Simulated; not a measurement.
# Si3Ru: a trial structure relaxed, part 2 of 2

Where does Si3Ru go from the start given, TiAl3 (D0_22) type (I4/mmm, No. 139)?

DFT PBE, scalar-relativistic, plane waves, PAW. Earlier steps stand in the parts before.

## (4) The relaxation

The input, input.yaml:

```yaml
crystal:
  lattice:
    - [-1.963074571, 1.963074571, 3.4931643955]
    - [1.963074571, -1.963074571, 3.4931643955]
    - [1.963074571, 1.963074571, -3.4931643955]
  atoms:
    - { symbol: Si, position: [0.5, 0.5, 0.0] }
    - { symbol: Si, position: [0.25, 0.75, 0.5] }
    - { symbol: Si, position: [0.75, 0.25, 0.5] }
    - { symbol: Ru, position: [0.0, 0.0, 0.0] }
basis:
  ecutwfc: 420
kpoints:
  mp_grid: { grid: [16, 16, 16] }
hamiltonian:
  xc: pbe
scf:
  occupations: { method: gaussian, width: 0.1 }
output:
  forces: true
  stress: true
  eigenvalues: true
relax:
  adjacent_minimum: "off"
  f_tol: 0.01
  max_steps: 80
  cell: { stress_tol: 0.05 }
```

Run with:

```console
$ dft run input.yaml --threads 1 --pin off --max-ram 2560MiB --backend cpu --events-out ev --progress --plain --runs-dir out
```

Standard output:

```text
Warning: RAYON_NUM_THREADS=1 ignored (pool sized by the plan → 1); use --threads N
Engine: dft, aarch64-unknown-linux-gnu
Pseudopotentials: kind: paw
Pseudopotential: Si, paw, valence charge 4, recommended cutoff 420 eV (normal), Si.paw
Pseudopotential: Ru, paw, valence charge 16, recommended cutoff 420 eV (normal), Ru.paw
Functional definition: PBE
  parameter kappa = 0.804
  parameter beta = 0.06672455060314922
  exchange = pbe_x(kappa = kappa, mu = beta*pi^2/3)
  correlation = pbe_c(beta = beta)
Crystal: 4 atoms, lattice volume = 53.846 Å³
Basis set: ecut = 420 eV, 1055 PW (Γ), exchange–correlation on 60×60×60 points (8 copies of the dense FFT grid, shifted against one another)
Bands: 18, of which v1, the nominal top of the filled ones, is band 14 counted from 1 (13 counted from 0)
Symmetry: 16 space group operations
Space group: I4/mmm (ITA 139), of the structure as read, at distance tolerance 3.8e-5 Å
k-points: 349 of 4096
Non-local potential: Si, projectors of the file, l = 0: 2, l = 1: 2, l = 2: 2
Non-local potential: Ru, projectors of the file, l = 0: 3, l = 1: 2, l = 2: 2, l = 3: 1
PAW form: soft (Blöchl's): semilocal exchange-correlation on the pseudo side does not see the compensation charge
PAW one-centre angular grid: Si, 110 points (default); XC on 64 Gauss nodes
PAW one-centre angular grid: Ru, 590 points (default); XC on 64 Gauss nodes
Initial density: superposition of atomic densities (neutral atoms: chi_scale 0, normalization atom), corrected by the library's trained network
Initial wavefunctions: pseudopotential atomic-orbital guess
Functional: x = pbe(κ = 0.804, μ = 0.2195149727645171), c = pbe(β = 0.06672455060314922)
SCF iter   1: F=—  HF=-7785.530527 eV  |F-HF|=—  |Δ(HF+E_count)|=         —  Δρ=8.09e-3  dr2=4.06e-2  ethr=1.77e-3  ⟨swp⟩=5.2  Hψ=31880  notcnv=0
preconditioner: auto → Kerker (q_TF=auto, 2.447 Å⁻¹)  [metal: Δε(μ)=0.004 eV  Ē_g=7.075 eV  σ=0.100 eV  W_gap=0.02  n_scr=14 (ndim 8)  ℏωp=22.6 eV  f_vac=0.000  D(μ)=2.19/eV (n_scr^D=14)]
SCF iter   2: F=—  HF=-7785.524635 eV  |F-HF|=—  |Δ(HF+E_count)|=   5.89e-3  Δρ=3.83e-3  dr2=1.04e-2  ethr=1.45e-4  ⟨swp⟩=1.0  Hψ=9075  notcnv=0
SCF iter   3: F=—  HF=-7785.522284 eV  |F-HF|=—  |Δ(HF+E_count)|=   2.35e-3  Δρ=6.59e-4  dr2=3.73e-4  ethr=3.72e-5  ⟨swp⟩=2.5  Hψ=9696  notcnv=0
SCF iter   4: F=—  HF=-7785.522182 eV  |F-HF|=—  |Δ(HF+E_count)|=   1.02e-4  Δρ=9.67e-5  dr2=4.84e-6  ethr=1.33e-6  ⟨swp⟩=2.1  Hψ=9788  notcnv=0
SCF iter   5: F=—  HF=-7785.522178 eV  |F-HF|=—  |Δ(HF+E_count)|=   4.64e-6  Δρ=2.43e-5  dr2=2.81e-7  ethr=1.73e-8  ⟨swp⟩=2.3  Hψ=10342  notcnv=0
SCF iter   6: F=-7785.522178 eV  HF=-7785.522178 eV  |F-HF|=6.64e-9  |Δ(HF+E_count)|=   1.54e-8  Δρ=4.25e-6  dr2=1.15e-8  ethr=3.57e-10  ⟨swp⟩=5.1  Hψ=28957  notcnv=0
SCF 1 converged in 6 iterations: F = -7785.522178 eV  dr2 = 1.15e-8
relax step   1: F+E_penalty+E_count = -7785.52217751 eV  Δ(F+E_penalty+E_count) = +0.000e0 eV  max|allowed force component| = 1.735e-18 eV/Å  Δτ_max = 0.0000 Å  P = +0.404 GPa  Ω = 53.846 Å³  (6 SCF iters, dr2 threshold 1.00e-7 eV, accepted)
Crystal: 4 atoms, lattice volume = 53.976 Å³
Basis set: ecut = 420 eV, 1071 PW (Γ), exchange–correlation on 60×60×60 points (8 copies of the dense FFT grid, shifted against one another)
Initial density: handed on by an earlier stage of this run
Initial wavefunctions: those handed on with the density
iter 1 solved again at ethr=5.30e-7 eV; its pass at ethr=3.10e-3 eV (dr2=1.48e-4 eV) is discarded
SCF iter   1: F=—  HF=-7785.522469 eV  |F-HF|=—  |Δ(HF+E_count)|=         —  Δρ=4.09e-4  dr2=1.45e-4  ethr=5.30e-7  ⟨swp⟩=2.0  Hψ=35670  notcnv=0
preconditioner: auto → Kerker (q_TF=auto, 2.446 Å⁻¹)  [metal: Δε(μ)=0.003 eV  Ē_g=7.054 eV  σ=0.100 eV  W_gap=0.02  n_scr=14 (ndim 8)  ℏωp=22.6 eV  f_vac=0.000  D(μ)=2.20/eV (n_scr^D=14)]
SCF iter   2: F=—  HF=-7785.522449 eV  |F-HF|=—  |Δ(HF+E_count)|=   1.99e-5  Δρ=1.62e-4  dr2=2.00e-5  ethr=5.19e-7  ⟨swp⟩=1.0  Hψ=6288  notcnv=0
SCF iter   3: F=—  HF=-7785.522445 eV  |F-HF|=—  |Δ(HF+E_count)|=   3.54e-6  Δρ=4.62e-5  dr2=1.52e-6  ethr=7.15e-8  ⟨swp⟩=1.1  Hψ=6300  notcnv=0
iter 4 did not close the SCF: its close was put off for the readings that it lacked (scf_convergence_deferred on its scf_iter line)
SCF iter   4: F=-7785.522445 eV  HF=-7785.522445 eV  |F-HF|=2.82e-8  |Δ(HF+E_count)|=   2.04e-7  Δρ=9.13e-6  dr2=3.84e-8  ethr=5.44e-9  ⟨swp⟩=2.4  Hψ=9213  notcnv=0
iter 5 did not close the SCF: its close was put off for the readings that it lacked (scf_convergence_deferred on its scf_iter line)
SCF iter   5: F=-7785.522445 eV  HF=-7785.522445 eV  |F-HF|=3.87e-10  |Δ(HF+E_count)|=   7.10e-9  Δρ=1.35e-6  dr2=7.37e-10  ethr=1.37e-10  ⟨swp⟩=2.3  Hψ=11200  notcnv=0
SCF iter   6: F=-7785.522445 eV  HF=-7785.522445 eV  |F-HF|=9.00e-11  |Δ(HF+E_count)|=  3.91e-11  Δρ=4.37e-7  dr2=1.05e-10  ethr=2.63e-12  ⟨swp⟩=1.1  Hψ=16743  notcnv=0
SCF 2 converged in 6 iterations: F = -7785.522445 eV  dr2 = 1.05e-10
relax step   2: F+E_penalty+E_count = -7785.52244512 eV  Δ(F+E_penalty+E_count) = -2.676e-4 eV  max|allowed force component| = 3.795e-19 eV/Å  Δτ_max = 0.0000 Å  P = +0.003 GPa  Ω = 53.976 Å³  energy of the carried Pulay correction = -3.425e-5 eV  (6 SCF iters, dr2 threshold 4.00e-7 eV, accepted)
Crystal: 4 atoms, lattice volume = 53.992 Å³
iter 1 solved again at ethr=8.90e-8 eV; its pass at ethr=3.10e-3 eV (dr2=2.49e-5 eV) is discarded
SCF iter   1: F=—  HF=-7785.522546 eV  |F-HF|=—  |Δ(HF+E_count)|=         —  Δρ=1.96e-4  dr2=1.19e-5  ethr=8.90e-8  ⟨swp⟩=2.5  Hψ=35738  notcnv=0
preconditioner: auto → Kerker (q_TF=auto, 2.445 Å⁻¹)  [metal: Δε(μ)=0.008 eV  Ē_g=7.053 eV  σ=0.100 eV  W_gap=0.04  n_scr=14 (ndim 8)  ℏωp=22.6 eV  f_vac=0.000  D(μ)=2.19/eV (n_scr^D=14)]
SCF iter   2: F=—  HF=-7785.522540 eV  |F-HF|=—  |Δ(HF+E_count)|=   5.56e-6  Δρ=1.07e-4  dr2=3.84e-6  ethr=4.26e-8  ⟨swp⟩=1.2  Hψ=6365  notcnv=0
SCF iter   3: F=—  HF=-7785.522540 eV  |F-HF|=—  |Δ(HF+E_count)|=   5.45e-7  Δρ=1.38e-5  dr2=1.15e-7  ethr=1.37e-8  ⟨swp⟩=2.5  Hψ=9856  notcnv=0
iter 4 did not close the SCF: its close was put off for the readings that it lacked (scf_convergence_deferred on its scf_iter line)
SCF iter   4: F=-7785.522540 eV  HF=-7785.522540 eV  |F-HF|=1.84e-9  |Δ(HF+E_count)|=   2.47e-8  Δρ=3.22e-6  dr2=3.91e-9  ethr=4.09e-10  ⟨swp⟩=2.5  Hψ=9754  notcnv=0
iter 5 did not close the SCF: its close was put off for the readings that it lacked (scf_convergence_deferred on its scf_iter line)
SCF iter   5: F=-7785.522540 eV  HF=-7785.522540 eV  |F-HF|=4.18e-11  |Δ(HF+E_count)|=  3.46e-10  Δρ=6.50e-7  dr2=1.59e-10  ethr=1.40e-11  ⟨swp⟩=2.4  Hψ=10412  notcnv=0
SCF iter   6: F=-7785.522540 eV  HF=-7785.522540 eV  |F-HF|=5.46e-12  |Δ(HF+E_count)|=  2.18e-11  Δρ=1.47e-7  dr2=1.20e-11  ethr=1.00e-12  ⟨swp⟩=1.2  Hψ=15211  notcnv=0
SCF 3 converged in 6 iterations: F = -7785.522540 eV  dr2 = 1.20e-11
relax step   3: F+E_penalty+E_count = -7785.52253957 eV  Δ(F+E_penalty+E_count) = -9.445e-5 eV  max|allowed force component| = 6.592e-17 eV/Å  Δτ_max = 0.0000 Å  P = -0.072 GPa  Ω = 53.992 Å³  energy of the carried Pulay correction = -3.908e-5 eV  (6 SCF iters, dr2 threshold 5.76e-8 eV, accepted)
Crystal: 4 atoms, lattice volume = 53.965 Å³
iter 1 solved again at ethr=2.18e-7 eV; its pass at ethr=3.10e-3 eV (dr2=6.11e-5 eV) is discarded
SCF iter   1: F=—  HF=-7785.522610 eV  |F-HF|=—  |Δ(HF+E_count)|=         —  Δρ=2.83e-4  dr2=3.67e-5  ethr=2.18e-7  ⟨swp⟩=2.1  Hψ=35351  notcnv=0
preconditioner: auto → Kerker (q_TF=auto, 2.446 Å⁻¹)  [metal: Δε(μ)=0.002 eV  Ē_g=7.058 eV  σ=0.100 eV  W_gap=0.01  n_scr=14 (ndim 8)  ℏωp=22.6 eV  f_vac=0.000  D(μ)=2.18/eV (n_scr^D=14)]
SCF iter   2: F=—  HF=-7785.522602 eV  |F-HF|=—  |Δ(HF+E_count)|=   8.23e-6  Δρ=1.43e-4  dr2=9.57e-6  ethr=1.31e-7  ⟨swp⟩=1.2  Hψ=6344  notcnv=0
SCF iter   3: F=—  HF=-7785.522599 eV  |F-HF|=—  |Δ(HF+E_count)|=   2.69e-6  Δρ=2.63e-5  dr2=5.19e-7  ethr=3.42e-8  ⟨swp⟩=2.1  Hψ=8196  notcnv=0
iter 4 did not close the SCF: its close was put off for the readings that it lacked (scf_convergence_deferred on its scf_iter line)
SCF iter   4: F=-7785.522599 eV  HF=-7785.522599 eV  |F-HF|=7.02e-9  |Δ(HF+E_count)|=   1.15e-7  Δρ=5.88e-6  dr2=1.47e-8  ethr=1.85e-9  ⟨swp⟩=2.2  Hψ=8913  notcnv=0
iter 5 did not close the SCF: its close was put off for the readings that it lacked (scf_convergence_deferred on its scf_iter line)
SCF iter   5: F=-7785.522599 eV  HF=-7785.522599 eV  |F-HF|=8.91e-10  |Δ(HF+E_count)|=   2.93e-9  Δρ=1.50e-6  dr2=1.27e-9  ethr=5.24e-11  ⟨swp⟩=2.3  Hψ=10053  notcnv=0
SCF iter   6: F=-7785.522599 eV  HF=-7785.522599 eV  |F-HF|=3.64e-12  |Δ(HF+E_count)|=  1.20e-10  Δρ=2.25e-7  dr2=2.25e-11  ethr=4.53e-12  ⟨swp⟩=2.0  Hψ=18938  notcnv=0
SCF 4 converged in 6 iterations: F = -7785.522599 eV  dr2 = 2.25e-11
relax step   4: F+E_penalty+E_count = -7785.52259870 eV  Δ(F+E_penalty+E_count) = -5.913e-5 eV  max|allowed force component| = 2.385e-18 eV/Å  Δτ_max = 0.0000 Å  P = -0.030 GPa  Ω = 53.965 Å³  energy of the carried Pulay correction = -3.281e-5 eV  (6 SCF iters, dr2 threshold 3.15e-8 eV, accepted)
Initial wavefunctions: pseudopotential atomic-orbital guess (no wavefunctions were taken with the density)
iter 1 solved again at ethr=1.42e-7 eV; its pass at ethr=3.10e-3 eV (dr2=3.97e-5 eV) is discarded
SCF iter   1: F=—  HF=-7785.522640 eV  |F-HF|=—  |Δ(HF+E_count)|=         —  Δρ=1.34e-5  dr2=1.26e-8  ethr=1.42e-7  ⟨swp⟩=3.0  Hψ=49134  notcnv=0
eigensolver tolerance schedule: the retry pair's looser diagonalisation over-reported the residual by 3145.61 of it (diagonalisation noise at 0.17 of the residual, at the tolerance the schedule requests for it); recorded, not acted on — ethr = c·dr2/N_el stays at c = 1.0e-1
preconditioner: auto → Kerker (q_TF=auto, 2.446 Å⁻¹)  [metal: Δε(μ)=0.001 eV  Ē_g=7.058 eV  σ=0.100 eV  W_gap=0.01  n_scr=14 (ndim 8)  ℏωp=22.6 eV  f_vac=0.000  D(μ)=2.18/eV (n_scr^D=14)]
SCF iter   2: F=—  HF=-7785.522635 eV  |F-HF|=—  |Δ(HF+E_count)|=   5.38e-6  Δρ=6.38e-6  dr2=2.46e-9  ethr=4.51e-11  ⟨swp⟩=2.2  Hψ=11119  notcnv=0
SCF iter   3: F=—  HF=-7785.522635 eV  |F-HF|=—  |Δ(HF+E_count)|=   1.22e-8  Δρ=8.38e-7  dr2=8.79e-11  ethr=8.80e-12  ⟨swp⟩=2.3  Hψ=11122  notcnv=0
iter 4 did not close the SCF: its close was put off for the readings that it lacked (scf_convergence_deferred on its scf_iter line)
SCF iter   4: F=-7785.522635 eV  HF=-7785.522635 eV  |F-HF|=2.73e-12  |Δ(HF+E_count)|=  2.30e-10  Δρ=1.53e-7  dr2=3.44e-12  ethr=1.00e-12  ⟨swp⟩=1.0  Hψ=6282  notcnv=0
iter 5 did not close the SCF: its close was put off for the readings that it lacked (scf_convergence_deferred on its scf_iter line)
SCF iter   5: F=-7785.522635 eV  HF=-7785.522635 eV  |F-HF|=1.82e-12  |Δ(HF+E_count)|=  4.55e-12  Δρ=2.60e-8  dr2=2.46e-13  ethr=1.00e-12  ⟨swp⟩=1.0  Hψ=6282  notcnv=0
iter 6 did not close the SCF: its close was put off for the readings that it lacked (scf_convergence_deferred on its scf_iter line)
SCF iter   6: F=-7785.522635 eV  HF=-7785.522635 eV  |F-HF|=3.64e-12  |Δ(HF+E_count)|=  9.09e-13  Δρ=9.58e-9  dr2=6.28e-14  ethr=1.00e-12  ⟨swp⟩=1.0  Hψ=6282  notcnv=0
iter 7 did not close the SCF: its close was put off for the readings that it lacked (scf_convergence_deferred on its scf_iter line)
SCF iter   7: F=-7785.522635 eV  HF=-7785.522635 eV  |F-HF|=2.73e-12  |Δ(HF+E_count)|=  1.82e-12  Δρ=2.34e-9  dr2=2.61e-15  ethr=1.00e-12  ⟨swp⟩=1.0  Hψ=6282  notcnv=0
SCF iter   8: F=-7785.522635 eV  HF=-7785.522635 eV  |F-HF|=9.09e-13  |Δ(HF+E_count)|=  1.82e-12  Δρ=5.89e-10  dr2=2.46e-16  ethr=1.00e-12  ⟨swp⟩=2.0  Hψ=14301  notcnv=0
SCF 5 converged in 8 iterations: F = -7785.522635 eV  dr2 = 2.46e-16
relax step   5: F+E_penalty+E_count = -7785.52263467 eV  Δ(F+E_penalty+E_count) = -3.597e-5 eV  max|allowed force component| = 1.003e-18 eV/Å  Δτ_max = 0.0000 Å  P = -0.030 GPa  Ω = 53.965 Å³  stress off target by 2.97e-2 GPa  SCF on the basis re-selected at this cell (its energy is not comparable with the rows above)  (8 SCF iters)
basis re-selected at this cell: Δ(F+E_penalty+E_count) = -3.597e-5 eV, ΔP = +0.000 GPa vs the last step (what re-selecting the basis moved, of the pressure what is left beyond the Pulay correction that the steps carried, after the strain that the cell walked since its last selection, with what the two solves' SCF thresholds leave and, on support functions, any second-order correction that the steps lacked; it is no measure of the basis error at this ecutwfc). This SCF's stress stands 2.97e-2 GPa from its target on what of the cell is left free (relax.cell.stress_tol is 5.00e-2 GPa) and its largest allowed force component is 1.00e-18 eV/Å (relax.f_tol is 1.00e-2 eV/Å): within both
SCF converged after 8 iterations
Free energy (F): -7785.522635 eV
Harris-Foulkes:  -7785.522635 eV  (|F-HF|=9.09e-13)
Internal energy: -7785.511730 eV  (E = F + TS)
E sigma→0 (E₀):  -7785.517182 eV
Entropy (-TS):   -0.010905 eV (-2.726 meV/atom)
Fermi energy:    14.720107 eV
--- Per-component energies (eV) ---
  E_band       = -86.138604
  E_kinetic    = 644.210558
  E_local      = -2069.509043  (includes V_loc(G=0)·N_el)
  E_nonlocal   = 419.955683
  E_hartree    = 766.828311
  E_xc         = -360.403683
  E_vxc        = -385.233512  (∫ρ·V_xc dr)
  E_paw        = -4998.612878  (= ΣΔE_a)
  E_vpaw       = -229.218763  (= ΣTr[D̂ρ^β])
  E_aug_tail   = -0.000150  (compensation charges beyond the density's cutoff)
  E_ewald      = -2187.980528
  E_smearing   = -0.010905  (= −TS)
  E_closure    = -0.000000  (closes the sum)
  Σ components = -7785.522635   (vs F -7785.522635, Δ=0.00e0)
--- Forces (eV/Å), atoms counted from 1 ---
  atom   1  Si     0.00000000     0.00000000     0.00000000
  atom   2  Si     0.00000000    -0.00000000     0.00000000
  atom   3  Si     0.00000000    -0.00000000     0.00000000
  atom   4  Ru    -0.00000000     0.00000000    -0.00000000
  max |Σ_I F_I| component: 3.36e-18 eV/Å
--- Stress (GPa, compression-positive) ---
       -0.029443       0.000000       0.000000
        0.000000      -0.029443       0.000000
       -0.000000      -0.000000      -0.029665
  P = ⅓ Tr σ = -0.0295 GPa (-0.295 kbar)
--- Band table (eV; the first three rows and the last of 349) ---
  k-point 0: bands = ["-57.8642", "-27.9848", "-27.8825", "-27.8825", "0.6938", "9.4779", "9.4779", "9.7803", "10.1098", "10.9151", "11.7733", "12.2164", "13.1926", "13.1926", "15.4302", "15.5302", "16.6345", "16.6345"]
  k-point 1: bands = ["-57.8642", "-27.9848", "-27.8830", "-27.8829", "0.7705", "9.1328", "9.2984", "9.7249", "10.1577", "11.1941", "11.7236", "12.2007", "13.2541", "13.2883", "14.9612", "15.8968", "16.6859", "17.2864"]
  k-point 2: bands = ["-57.8641", "-27.9848", "-27.8843", "-27.8839", "0.9988", "8.4734", "8.9712", "9.5891", "10.2332", "10.8321", "11.8087", "13.0830", "13.3751", "13.5069", "14.1430", "16.5131", "16.8616", "17.5232"]
  k-point 348: bands = ["-57.8641", "-27.9901", "-27.8836", "-27.8836", "3.2507", "3.9375", "7.9985", "9.8105", "9.8105", "11.7125", "12.1140", "12.1140", "12.5955", "15.0453", "16.1658", "18.3597", "19.2670", "19.2670"]
--- Relaxed structure (4 steps of the walk, 4 accepted, 1 SCFs on fresh bases) ---
  F+E_penalty+E_count = -7785.52263467 eV   max|allowed force component| = 1.003e-18 eV/Å   (the final SCF, on the basis selected at the relaxed cell)
  cell:  # Å, volume = 53.9645 Å³
    - [-1.9591998326927373, 1.9591998326927373, 3.5147205816648888]
    - [1.9591998326927373, -1.9591998326927373, 3.5147205816648888]
    - [1.9591998326927373, 1.9591998326927373, -3.5147205816648888]
  atoms:
    - { symbol: Si, position: [0.5, 0.5, -1.0935727211324212e-35] }
    - { symbol: Si, position: [0.25, 0.75, 0.5] }
    - { symbol: Si, position: [0.75, 0.25, 0.5] }
    - { symbol: Ru, position: [7.283047317082135e-36, -2.3758884582420517e-35, -1.3029946723248025e-35] }
```

It took 93 s on 1 thread of Arm Neoverse V1, shared host; peak memory 0.57 GiB.

The steps of the relaxation:

```csv
step,E - E(step 1) (eV/cell),largest force component (eV/Å),pressure (GPa),volume (Å³)
1,0.0000,0.0000,0.40,53.85
2,-0.0003,0.0000,0.00,53.98
3,-0.0004,0.0000,-0.07,53.99
4,-0.0004,0.0000,-0.03,53.96
5,-0.0005,0.0000,-0.03,53.96
```

Step 1 is the start. Step 5 repeats the geometry before it on a plane-wave basis chosen anew for that cell, so its energy need not be comparable with the rows above.

Lengths and angles in the start's conventional setting:

|  | before | after | change |
| --- | --- | --- | --- |
| a (Å) | 3.926 | 3.918 | -0.2 % |
| b (Å) | 3.926 | 3.918 | -0.2 % |
| c (Å) | 6.986 | 7.029 | +0.6 % |
| volume (Å³/atom) | 13.46 | 13.49 | +0.2 % |
| shortest distance (Å) | 2.628 | 2.632 | +0.2 % |
| space group (0.01 Å) | I4/mmm | I4/mmm | same |

Forces and stress were held to the start's 16 operations: a distortion of lower symmetry was not tested.

## (5) A run with other settings

The input, input.yaml:

```yaml
crystal:
  lattice:
    - [-1.9591998327, 1.9591998327, 3.5147205817]
    - [1.9591998327, -1.9591998327, 3.5147205817]
    - [1.9591998327, 1.9591998327, -3.5147205817]
  atoms:
    - { symbol: Si, position: [0.5, 0.5, 0.0] }
    - { symbol: Si, position: [0.25, 0.75, 0.5] }
    - { symbol: Si, position: [0.75, 0.25, 0.5] }
    - { symbol: Ru, position: [0.0, 0.0, 0.0] }
basis:
  ecutwfc: 420
kpoints:
  mp_grid: { grid: [16, 16, 16] }
hamiltonian:
  xc: pbe
scf:
  occupations: { method: fixed }
  max_iter: 75
output:
  forces: true
  eigenvalues: true
  stress: true
```

Run with:

```console
$ dft run input.yaml --threads 1 --pin off --max-ram 2560MiB --backend cpu --events-out ev --progress --plain --runs-dir out
```

Standard output (excerpt; [...] marks lines left out):

```text
Warning: RAYON_NUM_THREADS=1 ignored (pool sized by the plan → 1); use --threads N
[...]
[... 4 set-up lines as earlier in the session ...]
[...]
Crystal: 4 atoms, lattice volume = 53.965 Å³
Basis set: ecut = 420 eV, 1071 PW (Γ), exchange–correlation on 60×60×60 points (8 copies of the dense FFT grid, shifted against one another)
Bands: 18, of which v1, the nominal top of the filled ones, is band 14 counted from 1 (13 counted from 0)
[... 2 set-up lines as earlier in the session ...]
k-points: 349 of 4096
[...]
SCF iter   1: F=—  HF=-7785.372364 eV  |F-HF|=—  |Δ(HF+E_count)|=         —  Δρ=1.00e-2  dr2=6.51e-2  ethr=1.77e-3  ⟨swp⟩=4.8  Hψ=28212  notcnv=0  defer=644
[...]
SCF iter   7: F=-7785.360690 eV  HF=-7785.360690 eV  |F-HF|=2.09e-9  |Δ(HF+E_count)|=   1.66e-8  Δρ=4.24e-6  dr2=5.37e-9  ethr=3.57e-10  ⟨swp⟩=5.4  Hψ=29926  notcnv=0
[...]
SCF converged after 7 iterations
Free energy (F): -7785.360690 eV
[...]
E sigma→0 (E₀):  -7785.360690 eV
Fermi energy:    15.559746 eV
[...]
--- Forces (eV/Å), atoms counted from 1 ---
  atom   1  Si     0.00000000     0.00000000     0.00000000
  atom   2  Si     0.00000000    -0.00000000     0.00000000
  atom   3  Si     0.00000000     0.00000000     0.00000000
  atom   4  Ru     0.00000000     0.00000000    -0.00000000
[...]
--- Stress (GPa, compression-positive) ---
        1.738376       0.000000       0.000000
        0.000000       1.738376       0.000000
       -0.000000       0.000000       0.528157
  P = ⅓ Tr σ = 1.3350 GPa (13.350 kbar)
--- Band table (eV; the first three rows and the last of 349) ---
  k-point 0: bands = ["-57.8002", "-27.9445", "-27.8133", "-27.8133", "0.6916", "9.4817", "9.4817", "9.8081", "10.1199", "10.9149", "11.7669", "12.2605", "13.2005", "13.2005", "15.4466", "15.5215", "16.6545", "16.6545"]
[...]
```

It took 22 s on 1 thread of Arm Neoverse V1, shared host; peak memory 0.52 GiB.

## (6) Checking the result

The run converged and reported no error, with warnings (band overlap at count, metallic iterate). That alone doesn't make the input a sound one.

In the input, scf.occupations.method is fixed; scf.occupations.width is missing. What could go wrong: fixed occupations where they can't hold. It still converged here, which does not make the setting sound.

To undo it: set scf.occupations.method to gaussian and scf.occupations.width to 0.1.

```tsv
run	ending	energy change	pressure (GPa)	gap (eV)	force (eV/Å)	cycles	time
step 4	converged	0	0.0	0.00	0.00	-	93 s
altered	converged	+39.1 meV/atom (σ→0)	1.3	0.00	0.00	7	22 s
```

Changing the smearing moves the energy by +39.1 meV/atom (σ→0 values), and the pressure goes from 0.0 to 1.3 GPa.

## (7) Results

The summary covers parts 1 to 2. Changes of volume or cell count from the first structure of part 1.

Formation energies count from the elements, computed with the same settings in runs not shown here.

| quantity | value |
| --- | --- |
| cell (conventional) | a = 3.918 Å, b = 3.918 Å, c = 7.029 Å, α = 90.00°, β = 90.00°, γ = 90.00° |
| space group | I4/mmm (No. 139) |
| volume | 13.49 Å³/atom |
| gap on the mesh | none (metal) |
| formation energy from the elements | +0.150 eV/atom |

The space group stayed I4/mmm, and from the first guess the volume went from 14.47 to 13.49 Å³/atom. The formation energy of +0.15 eV/atom is positive, so the elements lie lower than this structure; another structure of the compound can lie lower.
